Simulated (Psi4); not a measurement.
# CH7BSi2 (SMILES CB1[SiH2][SiH2]1) at wB97M-V/6-31G(d) (spherical functions)

Aim: the vertical singlet–triplet gap of CH7BSi2 at wB97M-V/6-31G* (spherical functions), from 2 runs. 

Program for the calculation: Psi4 1.11.

3 further runs of the same task are left out: 3 set aside as unsound or not needed. Runs told in other sessions of the task aren't counted.

### 1 The molecule

CH7BSi2 has 11 atoms, charge 0, and is taken as a singlet. SMILES: `CB1[SiH2][SiH2]1`. The shape is that of a PBE0-D4/def2-TZVP optimisation.

Bond lengths: C1–B2 1.566 Å, B2–Si3 1.907 Å, B2–Si4 1.907 Å, C1–H5 1.092 Å, C1–H6 1.099 Å, C1–H7 1.092 Å, Si3–H8 1.482 Å, Si3–H9 1.489 Å, Si4–H10 1.489 Å, Si4–H11 1.482 Å. Some angles: C1–B2–Si3 130.2°, C1–B2–Si4 130.2°, Si3–B2–Si4 83.2°, B2–C1–H5 114.1°, B2–C1–H6 106.3°, B2–C1–H7 114.1°, B2–Si3–H8 124.3°, B2–Si3–H9 125.0°, B2–Si4–H10 124.9°, B2–Si4–H11 124.3°. A long bond or contact: Si3–Si4 2.531 Å.

### 2 A single-point energy at wB97M-V/6-31G(d) (spherical functions)

Contents of ch7bsi2.inp:

```
memory 2.2 GB

molecule {
  C     -0.263900     1.793500     0.099500
  B     -0.450600     0.243000    -0.016600
  Si     0.018800    -1.148600     1.199400
  Si     0.210300    -0.982900    -1.318800
  H      0.165600     2.121800     1.048800
  H     -1.271300     2.229100     0.051100
  H      0.301000     2.238000    -0.723000
  H     -0.479200    -2.541300     1.107000
  H      0.876900    -0.975400     2.403900
  H      1.239000    -0.662800    -2.346600
  H     -0.281200    -2.371200    -1.484200
  symmetry c1
}

set {
  basis                6-31G*
  puream               true
  e_convergence        1e-09
  d_convergence        1e-08
  scf_type             pk
  dft_radial_points    99
  dft_spherical_points 590
}

result, w = energy('wb97m-v', return_wfn=True)
```

On the command line:

```sh
psi4 ch7bsi2.inp ch7bsi2.out -n 1
```

ch7bsi2.out:

```text
[...]
  Running in c1 symmetry.
[...]
  Nuclear repulsion =  181.476428428229070
[...]
  Multiplicity = 1
[...]
  Nalpha       = 23
  Nbeta        = 23
[...]
    Number of basis functions: 78
[...]
   @RKS iter   1:  -645.80204350541794   -5.64453e-01   5.99653e-03 ADIIS/DIIS
[...]
   @RKS iter  12:  -645.94054707203179   -1.70530e-12   2.80425e-09 DIIS
[...]
    Orbital Energies [Eh]
    ---------------------
    Doubly Occupied:
       1A    -66.394638     2A    -66.394622     3A    -10.327104
       4A     -6.899320     5A     -5.439532     6A     -5.439515
       7A     -3.754607     8A     -3.754531     9A     -3.751855
      10A     -3.751826    11A     -3.750302    12A     -3.750255
      13A     -0.815878    14A     -0.703556    15A     -0.604280
      16A     -0.533607    17A     -0.502465    18A     -0.499274
      19A     -0.473908    20A     -0.429283    21A     -0.427078
      22A     -0.336707    23A     -0.302939
[...]
  @RKS Final Energy:  -645.94054707203179
   => Energetics <=
    Nuclear Repulsion Energy =            181.4764284282290703
    One-Electron Energy =               -1251.7718549550972966
    Two-Electron Energy =                 464.2148177723910294
    DFT Exchange-Correlation Energy =     -40.0447459713074494
    Empirical Dispersion Energy =           0.0000000000000000
    VV10 Nonlocal Energy =                  0.1848076537527377
    Total Energy =                       -645.9405470720317908
[...]
 Multipole Moments:
 ------------------------------------------------------------------------------------
     Multipole            Electronic (a.u.)      Nuclear  (a.u.)        Total (a.u.)
 ------------------------------------------------------------------------------------
 L = 1.  Multiply by 2.5417464519 to convert [e a0] to [Debye]
 Dipole X            :         -1.0231172            1.0274886            0.0043714
 Dipole Y            :         -1.9780374            2.0835424            0.1055050
 Dipole Z            :         -0.2091099            0.2159402            0.0068303
 Magnitude           :                                                    0.1058162
[...]
```

It took 3.5 min on 1 thread of Intel Xeon 6975P-C (Granite Rapids), shared host; peak memory 1.3 GiB.

### 3 The triplet

Contents of run.py:

```python
import psi4

psi4.set_memory('2200 MB')
psi4.set_num_threads(1)
psi4.core.set_output_file('output.dat', False)

m = psi4.geometry("""
0 3
C     -0.49869872     3.38922380     0.18802775
B     -0.85151059     0.45920345    -0.03136945
Si     0.03552685    -2.17053943     2.26653751
Si     0.39740940    -1.85741181    -2.49217081
H      0.31293865     4.00962089     1.98194476
H     -2.40240882     4.21238850     0.09656500
H      0.56880756     4.22920707    -1.36627199
H     -0.90555676    -4.80236100     2.09192682
H      1.65710084    -1.84323886     4.54271263
H      2.34137067    -1.25251048    -4.43443132
H     -0.53139099    -4.48091859    -2.80473151
units bohr
symmetry c1
no_reorient
no_com
""")

psi4.set_options({
    'reference': 'uks',
    'puream': True,
    'e_convergence': 1e-09,
    'd_convergence': 1e-08,
    'scf_type': 'pk',
    'dft_radial_points': 99,
    'dft_spherical_points': 590,
    'maxiter': 100,
})

e_tot = psi4.energy("wb97m-v/6-31G*")
print(f'wb97m-v/6-31G* energy: {e_tot:.10f} Eh')
for k, v in sorted(psi4.core.scalar_variables().items()):
    print(f'{k:45s} {v:18.10f}')
```

On the command line:

```sh
python run.py
```

output.dat:

```text
[...]
  Running in c1 symmetry.
[...]
  Nuclear repulsion =  181.476428613285634
[...]
  Multiplicity = 3
[...]
  Nalpha       = 24
  Nbeta        = 22
[...]
    Number of basis functions: 78
[...]
   @UKS iter   1:  -645.66827392849950   -4.30683e-01   6.41208e-03 DIIS/ADIIS
[...]
   @UKS iter  17:  -645.82976430185352   -1.19485e-10   7.86943e-09 DIIS
[...]
   @S^2 Observed:                2.006874711E+00
[...]
    Orbital Energies [Eh]
    ---------------------
    Alpha Occupied:
       1A    -66.412548     2A    -66.412521     3A    -10.312730
       4A     -6.864775     5A     -5.455845     6A     -5.455822
       7A     -3.774582     8A     -3.774538     9A     -3.767315
      10A     -3.767257    11A     -3.765340    12A     -3.765282
      13A     -0.799618    14A     -0.718173    15A     -0.617287
      16A     -0.537898    17A     -0.490794    18A     -0.489459
      19A     -0.478283    20A     -0.438304    21A     -0.423377
      22A     -0.343142    23A     -0.332433    24A     -0.192909
    Alpha Virtual:
      25A      0.006509    26A      0.093260    27A      0.124477
[...]
  @UKS Final Energy:  -645.82976430185352
   => Energetics <=
    Nuclear Repulsion Energy =            181.4764286132856341
    One-Electron Energy =               -1251.5144581684908189
    Two-Electron Energy =                 464.0821816760492879
    DFT Exchange-Correlation Energy =     -40.0588449950749990
    Empirical Dispersion Energy =           0.0000000000000000
    VV10 Nonlocal Energy =                  0.1849285723773079
    Total Energy =                       -645.8297643018536291
  UHF NO Occupations:
  HONO-2 :   22  A 1.9975323
  HONO-1 :   23  A 1.0000000
[...]
 Multipole Moments:
 ------------------------------------------------------------------------------------
     Multipole            Electronic (a.u.)      Nuclear  (a.u.)        Total (a.u.)
 ------------------------------------------------------------------------------------
 L = 1.  Multiply by 2.5417464519 to convert [e a0] to [Debye]
 Dipole X            :          0.2907943           -0.1477766            0.1430176
 Dipole Y            :         33.4107698          -33.6877698           -0.2770000
 Dipole Z            :          2.0717636           -2.0798326           -0.0080689
 Magnitude           :                                                    0.3118464
[...]
```

The script printed:

```text
wb97m-v/6-31G* energy: -645.8297643019 Eh
CURRENT ENERGY                                   -645.8297643019
CURRENT REFERENCE ENERGY                         -645.8297643019
DD SOLVATION ENERGY                                 0.0000000000
DFT FUNCTIONAL TOTAL ENERGY                      -645.8297643019
DFT TOTAL ENERGY                                 -645.8297643019
DFT VV10 ENERGY                                     0.1849285724
DFT XC ENERGY                                     -40.0588449951
GRID ELECTRONS ALPHA                               23.9999983524
GRID ELECTRONS BETA                                21.9999975125
GRID ELECTRONS TOTAL                               45.9999958649
NUCLEAR REPULSION ENERGY                          181.4764286133
ONE-ELECTRON ENERGY                             -1251.5144581685
PCM POLARIZATION ENERGY                             0.0000000000
PE ENERGY                                           0.0000000000
SCF ITERATION ENERGY                             -645.8297643019
SCF ITERATIONS                                     17.0000000000
SCF TOTAL ENERGY                                 -645.8297643019
TWO-ELECTRON ENERGY                               464.0821816760
XC GRID RADIAL POINTS                              99.0000000000
XC GRID SPHERICAL POINTS                          590.0000000000
XC GRID TOTAL POINTS                           605466.0000000000
```

Run time: 4.5 min. Hardware: 1 thread of Intel Xeon 6975P-C (Granite Rapids), shared host; peak memory 1.3 GiB.

### 4 Outcome

At wB97M-V/6-31G* (spherical functions):

```
                                        quantity          value
                           singlet: total energy  -645.94055 Eh
                          singlet: dipole moment         0.27 D
                            singlet: HOMO energy       -8.24 eV
                            singlet: LUMO energy        0.66 eV
                          singlet: HOMO–LUMO gap        8.90 eV
                           triplet: total energy  -645.82976 Eh
                          triplet: dipole moment         0.79 D
     triplet: HOMO energy (highest over α and β)       -5.25 eV
      triplet: LUMO energy (lowest over α and β)       -2.46 eV
                                   triplet: ⟨S²⟩          2.007
vertical energy of the triplet above the singlet       3.015 eV
```

**Reading.** At this shape the triplet lies 3.01 eV (70 kcal/mol) above the singlet.
